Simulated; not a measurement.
# Rh2C3: a trial structure relaxed

Aim: relax Rh2C3 from this start, A-type sesquioxide type (P-3m1, No. 164), and see where it ends.

Computed with an electronic-structure code (DFT PBE, scalar-relativistic, plane waves, PAW, unless a step's input says otherwise).

### 1 The system as given

The structure is trigonal, space group P-3m1 (No. 164). Conventional cell: a = 3.274 Å, b = 3.274 Å, c = 5.094 Å, α = 90.00°, β = 90.00°, γ = 120.00°. Rh (site symmetry 3m) is surrounded by 7 C at 1.97 to 2.27 Å. C (site symmetry -3m) is surrounded by 6 Rh at 2.27 Å. C (site symmetry 3m) has 4 Rh at 1.97 to 2.04 Å as nearest neighbours.

Structure file:

```
CELL_PARAMETERS angstrom
3.27433 0.00000 0.00000
-1.63717 2.83566 0.00000
0.00000 0.00000 5.09433
ATOMIC_POSITIONS crystal
Rh 0.33333 0.66667 0.24500
Rh 0.66667 0.33333 0.75500
C 0.00000 0.00000 0.00000
C 0.33333 0.66667 0.64500
C 0.66667 0.33333 0.35500
```

### 2 Probe: one point at the start

input.yaml reads:

```yaml
crystal:
  lattice:
    - [3.2743330492, 0.0, 0.0]
    - [-1.6371665246, 2.835655601, 0.0]
    - [0.0, 0.0, 5.0943303531]
  atoms:
    - { symbol: Rh, position: [0.3333333333, 0.6666666667, 0.245] }
    - { symbol: Rh, position: [0.6666666667, 0.3333333333, 0.755] }
    - { symbol: C, position: [0.0, 0.0, 0.0] }
    - { symbol: C, position: [0.3333333333, 0.6666666667, 0.645] }
    - { symbol: C, position: [0.6666666667, 0.3333333333, 0.355] }
basis:
  ecutwfc: 420
kpoints:
  mp_grid: { grid: [6, 6, 4] }
hamiltonian:
  xc: pbe
scf:
  occupations: { method: gaussian, width: 0.1 }
  lower_state_search: "off"
output:
  forces: true
  stress: true
  eigenvalues: true
```

Started as:

```bash
> dft run input.yaml --threads 1 --pin off --max-ram 2560MiB --backend cpu --events-out ev --progress --plain --runs-dir out
```

Log, shortened:

```text
[...]
SCF converged after 7 iterations
Free energy (F): -13550.553568 eV
[...]
E sigma→0 (E₀):  -13550.547285 eV
Entropy (-TS):   -0.012565 eV (-2.513 meV/atom)
Fermi energy:    18.174249 eV
[...]
--- Forces (eV/Å), atoms counted from 1 ---
  atom   1  Rh    -0.00000000    -0.00000000    -0.44131047
  atom   2  Rh     0.00000000     0.00000000     0.44131047
  atom   3  C      0.00000000    -0.00000000     0.00000000
  atom   4  C      0.00000000     0.00000000    -1.56103920
  atom   5  C      0.00000000     0.00000000     1.56103920
[...]
--- Stress (GPa, compression-positive) ---
       19.520110       0.000000       0.000000
        0.000000      19.520110      -0.000000
        0.000000       0.000000      27.836498
  P = ⅓ Tr σ = 22.2922 GPa (222.922 kbar)
--- Band table (eV; the first three rows and the last of 24) ---
[...]
```

Run time: 2.3 s. Hardware: 1 thread of Arm Neoverse V1, shared host; peak memory 0.3 GiB.

Read-out: pressure 22.3 GPa, largest force 1.56 eV/Å, gap on this mesh none (metal). With stress or forces this large, a rough relaxation on a coarse mesh goes ahead of the careful one.

### 3 Coarse relaxation

Edit input.yaml of step 2 so:

```diff
@@ -24 +24,6 @@
   eigenvalues: true
+relax:
+  adjacent_minimum: "off"
+  f_tol: 0.04
+  max_steps: 70
+  cell: { stress_tol: 0.4 }
```

Started as:

```bash
> dft run input.yaml --threads 1 --pin off --max-ram 2560MiB --backend cpu --events-out ev --progress --plain --runs-dir out
```

Log:

```text
Warning: RAYON_NUM_THREADS=1 ignored (pool sized by the plan → 1); use --threads N
Engine: dft, aarch64-unknown-linux-gnu
Pseudopotentials: kind: paw
Pseudopotential: Rh, paw, valence charge 17, recommended cutoff 420 eV (normal), Rh.paw
Pseudopotential: C, paw, valence charge 4, recommended cutoff 420 eV (normal), C.paw
Functional definition: PBE
  parameter kappa = 0.804
  parameter beta = 0.06672455060314922
  exchange = pbe_x(kappa = kappa, mu = beta*pi^2/3)
  correlation = pbe_c(beta = beta)
Crystal: 5 atoms, lattice volume = 47.300 Å³
Basis set: ecut = 420 eV, 953 PW (Γ), exchange–correlation on 48×48×72 points (8 copies of the dense FFT grid, shifted against one another)
Bands: 28, of which v1, the nominal top of the filled ones, is band 23 counted from 1 (22 counted from 0)
Symmetry: 12 space group operations
Space group: P-3m1 (ITA 164), of the structure as read, at distance tolerance 3.6e-5 Å
k-points: 24 of 144
Non-local potential: Rh, projectors of the file, l = 0: 3, l = 1: 2, l = 2: 2, l = 3: 1
Non-local potential: C, projectors of the file, l = 0: 2, l = 1: 2, l = 2: 1
PAW form: soft (Blöchl's): semilocal exchange-correlation on the pseudo side does not see the compensation charge
PAW one-centre angular grid: Rh, 590 points (default); XC on 64 Gauss nodes
PAW one-centre angular grid: C, 110 points (default); XC on 64 Gauss nodes
Initial density: superposition of atomic densities (neutral atoms: chi_scale 0, normalization atom), corrected by the library's trained network
Initial wavefunctions: pseudopotential atomic-orbital guess
Functional: x = pbe(κ = 0.804, μ = 0.2195149727645171), c = pbe(β = 0.06672455060314922)
SCF iter   1: F=—  HF=-13550.585435 eV  |F-HF|=—  |Δ(HF+E_count)|=         —  Δρ=2.11e-2  dr2=2.38e-1  ethr=1.77e-3  ⟨swp⟩=5.2  Hψ=2652  notcnv=0
preconditioner: auto → Resta (q_TF=auto, 2.716 Å⁻¹)  ε∞=14.7  [insulator: Δε(μ)=0.099 eV  Ē_g=7.995 eV  σ=0.100 eV  W_gap=0.51  n_scr=22 (ndim 8)  ℏωp=29.6 eV  f_vac=0.003  D(μ)=1.47/eV (n_scr^D=8)  ε∞_Penn≈14.7]
SCF iter   2: F=—  HF=-13550.558349 eV  |F-HF|=—  |Δ(HF+E_count)|=   2.71e-2  Δρ=9.44e-3  dr2=4.28e-2  ethr=5.18e-4  ⟨swp⟩=1.3  Hψ=874  notcnv=0
preconditioner: auto → Kerker (q_TF=auto, 2.716 Å⁻¹)  [metal: Δε(μ)=0.041 eV  Ē_g=7.998 eV  σ=0.100 eV  W_gap=0.22  n_scr=22 (ndim 8)  ℏωp=29.6 eV  f_vac=0.003  D(μ)=2.03/eV (n_scr^D=22)]
SCF iter   3: F=—  HF=-13550.553476 eV  |F-HF|=—  |Δ(HF+E_count)|=   4.87e-3  Δρ=1.46e-3  dr2=3.82e-4  ethr=9.30e-5  ⟨swp⟩=2.0  Hψ=848  notcnv=0
SCF iter   4: F=—  HF=-13550.553561 eV  |F-HF|=—  |Δ(HF+E_count)|=   8.54e-5  Δρ=3.66e-4  dr2=6.62e-5  ethr=8.30e-7  ⟨swp⟩=2.2  Hψ=1056  notcnv=0
SCF iter   5: F=—  HF=-13550.553567 eV  |F-HF|=—  |Δ(HF+E_count)|=   6.16e-6  Δρ=6.75e-5  dr2=1.94e-6  ethr=1.44e-7  ⟨swp⟩=2.0  Hψ=933  notcnv=0  defer=1
SCF iter   6: F=—  HF=-13550.553568 eV  |F-HF|=—  |Δ(HF+E_count)|=   5.16e-7  Δρ=1.69e-5  dr2=1.40e-7  ethr=4.22e-9  ⟨swp⟩=2.2  Hψ=995  notcnv=0  defer=1
SCF iter   7: F=-13550.553568 eV  HF=-13550.553568 eV  |F-HF|=5.34e-9  |Δ(HF+E_count)|=   1.15e-7  Δρ=5.34e-6  dr2=1.17e-8  ethr=2.17e-10  ⟨swp⟩=5.4  Hψ=2369  notcnv=0
SCF 1 converged in 7 iterations: F = -13550.553568 eV  dr2 = 1.17e-8
relax step   1: F+E_penalty+E_count = -13550.55356777 eV  Δ(F+E_penalty+E_count) = +0.000e0 eV  max|allowed force component| = 1.561e0 eV/Å  Δτ_max = 0.0000 Å  P = +22.292 GPa  Ω = 47.300 Å³  (7 SCF iters, dr2 threshold 1.00e-7 eV, accepted)
Crystal: 5 atoms, lattice volume = 50.125 Å³
Basis set: ecut = 420 eV, 989 PW (Γ), exchange–correlation on 48×48×72 points (8 copies of the dense FFT grid, shifted against one another)
Initial density: handed on by an earlier stage of this run
Initial wavefunctions: those handed on with the density
iter 1 solved again at ethr=5.10e-4 eV; its pass at ethr=3.10e-3 eV (dr2=2.35e-1 eV) is discarded
SCF iter   1: F=—  HF=-13551.048674 eV  |F-HF|=—  |Δ(HF+E_count)|=         —  Δρ=2.19e-2  dr2=2.41e-1  ethr=5.10e-4  ⟨swp⟩=1.0  Hψ=3630  notcnv=0
preconditioner: auto → Kerker (q_TF=auto, 2.690 Å⁻¹)  [metal: Δε(μ)=0.034 eV  Ē_g=7.671 eV  σ=0.100 eV  W_gap=0.19  n_scr=22 (ndim 8)  ℏωp=28.7 eV  f_vac=0.004  D(μ)=3.09/eV (n_scr^D=34)]
SCF iter   2: F=—  HF=-13551.021535 eV  |F-HF|=—  |Δ(HF+E_count)|=   2.71e-2  Δρ=1.01e-2  dr2=4.76e-2  ethr=5.10e-4  ⟨swp⟩=1.0  Hψ=672  notcnv=0
SCF iter   3: F=—  HF=-13551.014000 eV  |F-HF|=—  |Δ(HF+E_count)|=   7.53e-3  Δρ=1.60e-3  dr2=1.14e-3  ethr=1.04e-4  ⟨swp⟩=2.1  Hψ=856  notcnv=0
SCF iter   4: F=—  HF=-13551.013874 eV  |F-HF|=—  |Δ(HF+E_count)|=   1.26e-4  Δρ=3.64e-4  dr2=5.55e-5  ethr=2.47e-6  ⟨swp⟩=2.2  Hψ=933  notcnv=0
SCF iter   5: F=—  HF=-13551.013861 eV  |F-HF|=—  |Δ(HF+E_count)|=   1.30e-5  Δρ=1.05e-4  dr2=6.66e-6  ethr=1.21e-7  ⟨swp⟩=2.5  Hψ=1245  notcnv=0
SCF iter   6: F=—  HF=-13551.013864 eV  |F-HF|=—  |Δ(HF+E_count)|=   3.39e-6  Δρ=3.86e-5  dr2=9.47e-7  ethr=1.45e-8  ⟨swp⟩=2.2  Hψ=900  notcnv=0
SCF iter   7: F=-13551.013865 eV  HF=-13551.013865 eV  |F-HF|=2.34e-8  |Δ(HF+E_count)|=   4.20e-7  Δρ=1.35e-5  dr2=8.24e-8  ethr=1.09e-9  ⟨swp⟩=5.0  Hψ=2569  notcnv=0
SCF 2 converged in 7 iterations: F = -13551.013865 eV  dr2 = 8.24e-8
relax step   2: F+E_penalty+E_count = -13551.01386465 eV  Δ(F+E_penalty+E_count) = -4.603e-1 eV  max|allowed force component| = 9.135e-1 eV/Å  Δτ_max = 0.0708 Å  P = +4.005 GPa  Ω = 50.125 Å³  energy of the carried Pulay correction = -7.176e-3 eV  (7 SCF iters, dr2 threshold 5.00e-7 eV, accepted)
Crystal: 5 atoms, lattice volume = 50.999 Å³
Basis set: ecut = 420 eV, 1015 PW (Γ), exchange–correlation on 48×48×72 points (8 copies of the dense FFT grid, shifted against one another)
iter 1 solved again at ethr=2.54e-4 eV; its pass at ethr=3.10e-3 eV (dr2=1.17e-1 eV) is discarded
SCF iter   1: F=—  HF=-13551.248807 eV  |F-HF|=—  |Δ(HF+E_count)|=         —  Δρ=2.04e-2  dr2=1.20e-1  ethr=2.54e-4  ⟨swp⟩=1.0  Hψ=3947  notcnv=0
preconditioner: auto → Kerker (q_TF=auto, 2.682 Å⁻¹)  [metal: Δε(μ)=0.042 eV  Ē_g=7.594 eV  σ=0.100 eV  W_gap=0.23  n_scr=22 (ndim 8)  ℏωp=28.5 eV  f_vac=0.001  D(μ)=3.50/eV (n_scr^D=36)]
SCF iter   2: F=—  HF=-13551.238020 eV  |F-HF|=—  |Δ(HF+E_count)|=   1.08e-2  Δρ=1.04e-2  dr2=2.95e-2  ethr=2.54e-4  ⟨swp⟩=1.0  Hψ=672  notcnv=0
SCF iter   3: F=—  HF=-13551.234339 eV  |F-HF|=—  |Δ(HF+E_count)|=   3.68e-3  Δρ=1.23e-3  dr2=7.86e-4  ethr=6.42e-5  ⟨swp⟩=1.8  Hψ=818  notcnv=0
SCF iter   4: F=—  HF=-13551.234287 eV  |F-HF|=—  |Δ(HF+E_count)|=   5.20e-5  Δρ=3.28e-4  dr2=6.30e-5  ethr=1.71e-6  ⟨swp⟩=1.9  Hψ=803  notcnv=0
SCF iter   5: F=—  HF=-13551.234208 eV  |F-HF|=—  |Δ(HF+E_count)|=   7.92e-5  Δρ=1.15e-4  dr2=4.73e-6  ethr=1.37e-7  ⟨swp⟩=2.6  Hψ=1014  notcnv=0
SCF iter   6: F=—  HF=-13551.234208 eV  |F-HF|=—  |Δ(HF+E_count)|=   8.50e-7  Δρ=3.83e-5  dr2=7.01e-7  ethr=1.09e-9  ⟨swp⟩=5.4  Hψ=2859  notcnv=0
SCF iter   7: F=-13551.234208 eV  HF=-13551.234208 eV  |F-HF|=2.39e-8  |Δ(HF+E_count)|=   1.13e-7  Δρ=1.41e-5  dr2=1.19e-7  ethr=1.09e-9  ⟨swp⟩=4.0  Hψ=2074  notcnv=0
SCF 3 converged in 7 iterations: F = -13551.234208 eV  dr2 = 1.19e-7
relax step   3: F+E_penalty+E_count = -13551.23420846 eV  Δ(F+E_penalty+E_count) = -2.203e-1 eV  max|allowed force component| = 2.350e-1 eV/Å  Δτ_max = 0.0975 Å  P = -3.188 GPa  Ω = 50.999 Å³  energy of the carried Pulay correction = -9.314e-3 eV  (7 SCF iters, dr2 threshold 5.00e-7 eV, accepted)
[... 11 lines left out ...]
relax step   4: F+E_penalty+E_count = -13551.26638712 eV  Δ(F+E_penalty+E_count) = -3.218e-2 eV  max|allowed force component| = 8.192e-2 eV/Å  Δτ_max = 0.0485 Å  P = -2.376 GPa  Ω = 50.418 Å³  energy of the carried Pulay correction = -7.898e-3 eV  (6 SCF iters, dr2 threshold 5.00e-7 eV, accepted)
[... 11 lines left out ...]
relax step   5: F+E_penalty+E_count = -13551.27247413 eV  Δ(F+E_penalty+E_count) = -6.087e-3 eV  max|allowed force component| = 8.377e-2 eV/Å  Δτ_max = 0.0058 Å  P = +0.814 GPa  Ω = 49.862 Å³  energy of the carried Pulay correction = -6.526e-3 eV  (6 SCF iters, dr2 threshold 5.00e-7 eV, accepted)
[... 12 lines left out ...]
relax step   6: F+E_penalty+E_count = -13551.27279630 eV  Δ(F+E_penalty+E_count) = -3.222e-4 eV  max|allowed force component| = 2.510e-2 eV/Å  Δτ_max = 0.0026 Å  P = +0.051 GPa  Ω = 49.972 Å³  energy of the carried Pulay correction = -6.797e-3 eV  (6 SCF iters, dr2 threshold 5.00e-7 eV, accepted)
[... 12 lines left out ...]
relax step   7: F+E_penalty+E_count = -13551.29806219 eV  Δ(F+E_penalty+E_count) = -2.527e-2 eV  max|allowed force component| = 2.077e-2 eV/Å  Δτ_max = 0.0000 Å  P = +0.617 GPa  Ω = 49.972 Å³  stress off target by 1.55e0 GPa  SCF on the basis re-selected at this cell (its energy is not comparable with the rows above)  (6 SCF iters)
[... 12 lines left out ...]
relax step   8: F+E_penalty+E_count = -13551.29998569 eV  Δ(F+E_penalty+E_count) = -1.923e-3 eV  max|allowed force component| = 2.462e-2 eV/Å  Δτ_max = 0.0120 Å  P = +0.190 GPa  Ω = 50.178 Å³  energy of the carried Pulay correction = -5.704e-4 eV  (6 SCF iters, dr2 threshold 5.00e-7 eV, accepted)
iter 1 solved again at ethr=3.35e-7 eV; its pass at ethr=3.10e-3 eV (dr2=1.54e-4 eV) is discarded
SCF iter   1: F=—  HF=-13551.300583 eV  |F-HF|=—  |Δ(HF+E_count)|=         —  Δρ=1.89e-4  dr2=5.62e-7  ethr=3.35e-7  ⟨swp⟩=3.0  Hψ=4206  notcnv=0
preconditioner: auto → Kerker (q_TF=auto, 2.689 Å⁻¹)  [metal: Δε(μ)=0.048 eV  Ē_g=7.730 eV  σ=0.100 eV  W_gap=0.26  n_scr=22 (ndim 8)  ℏωp=28.7 eV  f_vac=0.001  D(μ)=2.90/eV (n_scr^D=34)]
SCF iter   2: F=—  HF=-13551.300656 eV  |F-HF|=—  |Δ(HF+E_count)|=   7.31e-5  Δρ=9.61e-5  dr2=1.43e-7  ethr=1.22e-9  ⟨swp⟩=2.0  Hψ=1008  notcnv=0
iter 3 did not close the SCF: its close was put off for the readings that it lacked (scf_convergence_deferred on its scf_iter line)
SCF iter   3: F=-13551.300676 eV  HF=-13551.300676 eV  |F-HF|=1.07e-8  |Δ(HF+E_count)|=   1.97e-5  Δρ=3.78e-6  dr2=2.47e-9  ethr=3.11e-10  ⟨swp⟩=2.2  Hψ=1086  notcnv=0
iter 4 did not close the SCF: its close was put off for the readings that it lacked (scf_convergence_deferred on its scf_iter line)
SCF iter   4: F=-13551.300676 eV  HF=-13551.300676 eV  |F-HF|=2.06e-10  |Δ(HF+E_count)|=   1.10e-8  Δρ=8.56e-7  dr2=3.76e-10  ethr=5.38e-12  ⟨swp⟩=2.5  Hψ=1201  notcnv=0
iter 5 did not close the SCF: its close was put off for the readings that it lacked (scf_convergence_deferred on its scf_iter line)
SCF iter   5: F=-13551.300676 eV  HF=-13551.300676 eV  |F-HF|=3.64e-11  |Δ(HF+E_count)|=  2.20e-10  Δρ=3.43e-7  dr2=9.49e-11  ethr=1.00e-12  ⟨swp⟩=2.0  Hψ=752  notcnv=0
SCF iter   6: F=-13551.300676 eV  HF=-13551.300676 eV  |F-HF|=3.64e-12  |Δ(HF+E_count)|=  6.55e-11  Δρ=9.77e-8  dr2=4.37e-12  ethr=1.00e-12  ⟨swp⟩=2.0  Hψ=1814  notcnv=0
SCF 9 converged in 6 iterations: F = -13551.300676 eV  dr2 = 4.37e-12
relax step   9: F+E_penalty+E_count = -13551.30067608 eV  Δ(F+E_penalty+E_count) = -6.904e-4 eV  max|allowed force component| = 2.499e-2 eV/Å  Δτ_max = 0.0000 Å  P = +0.193 GPa  Ω = 50.178 Å³  stress off target by 2.74e-1 GPa  SCF on the basis re-selected at this cell (its energy is not comparable with the rows above)  (6 SCF iters)
basis re-selected at this cell: Δ(F+E_penalty+E_count) = -6.904e-4 eV, ΔP = +0.002 GPa vs the last step (what re-selecting the basis moved, of the pressure what is left beyond the Pulay correction that the steps carried, after the strain that the cell walked since its last selection, with what the two solves' SCF thresholds leave and, on support functions, any second-order correction that the steps lacked; it is no measure of the basis error at this ecutwfc). This SCF's stress stands 2.74e-1 GPa from its target on what of the cell is left free (relax.cell.stress_tol is 4.00e-1 GPa) and its largest allowed force component is 2.50e-2 eV/Å (relax.f_tol is 4.00e-2 eV/Å): within both
SCF converged after 6 iterations
Free energy (F): -13551.300676 eV
Harris-Foulkes:  -13551.300676 eV  (|F-HF|=3.64e-12)
Internal energy: -13551.286200 eV  (E = F + TS)
E sigma→0 (E₀):  -13551.293438 eV
Entropy (-TS):   -0.014476 eV (-2.895 meV/atom)
Fermi energy:    16.708093 eV
--- Per-component energies (eV) ---
  E_band       = -281.645662
  E_kinetic    = 1400.688789
  E_local      = -4082.479213  (includes V_loc(G=0)·N_el)
  E_nonlocal   = 786.754217
  E_hartree    = 1451.187128
  E_xc         = -584.851579
  E_vxc        = -731.902501  (∫ρ·V_xc dr)
  E_paw        = -7467.798019  (= ΣΔE_a)
  E_vpaw       = -557.082875  (= ΣTr[D̂ρ^β])
  E_aug_tail   = 0.001628  (compensation charges beyond the density's cutoff)
  E_ewald      = -5054.789152
  E_smearing   = -0.014476  (= −TS)
  E_closure    = -0.000000  (closes the sum)
  Σ components = -13551.300676   (vs F -13551.300676, Δ=0.00e0)
--- Forces (eV/Å), atoms counted from 1 ---
  atom   1  Rh    -0.00000000    -0.00000000    -0.00067345
  atom   2  Rh    -0.00000000     0.00000000     0.00067345
  atom   3  C      0.00000000     0.00000000    -0.00000000
  atom   4  C     -0.00000000     0.00000000    -0.02499489
  atom   5  C      0.00000000    -0.00000000     0.02499489
  max |Σ_I F_I| component: 0.00e0 eV/Å
--- Stress (GPa, compression-positive) ---
        0.152272      -0.000000       0.000000
       -0.000000       0.152272      -0.000000
       -0.000000      -0.000000       0.273530
  P = ⅓ Tr σ = 0.1927 GPa (1.927 kbar)
--- Band table (eV; the first three rows and the last of 24) ---
  k-point 0: bands = ["-62.8606", "-62.8557", "-30.9269", "-30.8462", "-30.6697", "-30.6697", "-30.6602", "-30.6602", "1.6247", "5.7555", "6.0301", "10.1144", "10.3695", "10.3695", "11.1051", "11.1051", "13.5973", "13.5973", "14.0214", "14.0214", "14.0878", "15.3943", "18.2156", "18.2156", "19.0733", "19.5125", "19.5264", "19.5264"]
  k-point 1: bands = ["-62.8599", "-62.8564", "-30.9156", "-30.8576", "-30.6685", "-30.6685", "-30.6615", "-30.6615", "1.7698", "4.7818", "7.0909", "9.6240", "10.1647", "10.1647", "11.3881", "11.3881", "13.6160", "13.6160", "14.1099", "14.1099", "14.4807", "15.5407", "17.3402", "17.3402", "18.9820", "19.5815", "20.4414", "20.4414"]
  k-point 2: bands = ["-62.8583", "-62.8580", "-30.8938", "-30.8796", "-30.6663", "-30.6663", "-30.6636", "-30.6636", "1.9491", "4.2587", "7.8848", "8.9557", "10.0294", "10.0294", "11.5901", "11.5901", "13.8426", "13.8426", "14.0071", "14.0071", "14.6647", "16.0605", "16.7848", "16.7848", "18.3032", "20.1279", "21.0656", "21.0656"]
  k-point 23: bands = ["-62.8491", "-62.8491", "-30.8738", "-30.8738", "-30.7419", "-30.7419", "-30.7375", "-30.7357", "4.7999", "4.7999", "6.5812", "8.9238", "10.1450", "10.1450", "11.8022", "12.9192", "12.9192", "13.0841", "13.7840", "13.7840", "14.8468", "15.7556", "15.7556", "16.0423", "18.7938", "18.7938", "20.0790", "20.7642"]
--- Relaxed structure (7 steps of the walk, 7 accepted, 2 SCFs on fresh bases) ---
  F+E_penalty+E_count = -13551.30067608 eV   max|allowed force component| = 2.499e-2 eV/Å   (the final SCF, on the basis selected at the relaxed cell)
  cell:  # Å, volume = 50.1778 Å³
    - [3.18581531136021, 0.0, 0.0]
    - [-1.592907655680105, 2.758996991403373, 3.38262749173903e-32]
    - [0.0, 6.076979834272876e-32, 5.708734108993959]
  atoms:
    - { symbol: Rh, position: [0.3333333333333333, 0.6666666666666666, 0.24739995263744913] }
    - { symbol: Rh, position: [0.6666666666666665, 0.3333333333333333, 0.7526000473625509] }
    - { symbol: C, position: [-6.609846436849668e-35, -1.0866932888116881e-34, -5.448326608567719e-19] }
    - { symbol: C, position: [0.3333333333333333, 0.6666666666666666, 0.603864123654513] }
    - { symbol: C, position: [0.6666666666666665, 0.3333333333333333, 0.39613587634548686] }
```

Wall time 18 s (1 thread of Arm Neoverse V1, shared host); peak memory 0.33 GiB.

Step by step:

| step | energy from step 1 (eV/cell) | largest force component (eV/Å) | pressure (GPa) | volume (Å³) |
| --- | --- | --- | --- | --- |
| 1 | 0.0000 | 1.5610 | 22.29 | 47.30 |
| 2 | -0.4603 | 0.9135 | 4.01 | 50.12 |
| 3 | -0.6806 | 0.2350 | -3.19 | 51.00 |
| 4 | -0.7128 | 0.0819 | -2.38 | 50.42 |
| 5 | -0.7189 | 0.0838 | 0.81 | 49.86 |
| 6 | -0.7192 | 0.0251 | 0.05 | 49.97 |
| 7 | -0.7445 | 0.0208 | 0.62 | 49.97 |
| 8 | -0.7464 | 0.0246 | 0.19 | 50.18 |
| 9 | -0.7471 | 0.0250 | 0.19 | 50.18 |

Step 1 is the start. Steps 7, 9 each repeat the geometry before them on a plane-wave basis chosen anew, so the energy can jump there without any move.

|  | before | after | change |
| --- | --- | --- | --- |
| a (Å) | 3.274 | 3.186 | -2.7 % |
| b (Å) | 3.274 | 3.186 | -2.7 % |
| c (Å) | 5.094 | 5.709 | +12.1 % |
| volume (Å³/atom) | 9.46 | 10.04 | +6.1 % |
| shortest distance (Å) | 1.972 | 2.026 | +2.7 % |
| space group (0.01 Å) | P-3m1 | P-3m1 | same |

Forces and stress were held to the start's 12 operations: a distortion of lower symmetry was not tested.

(Continued in part 2 of 2.)
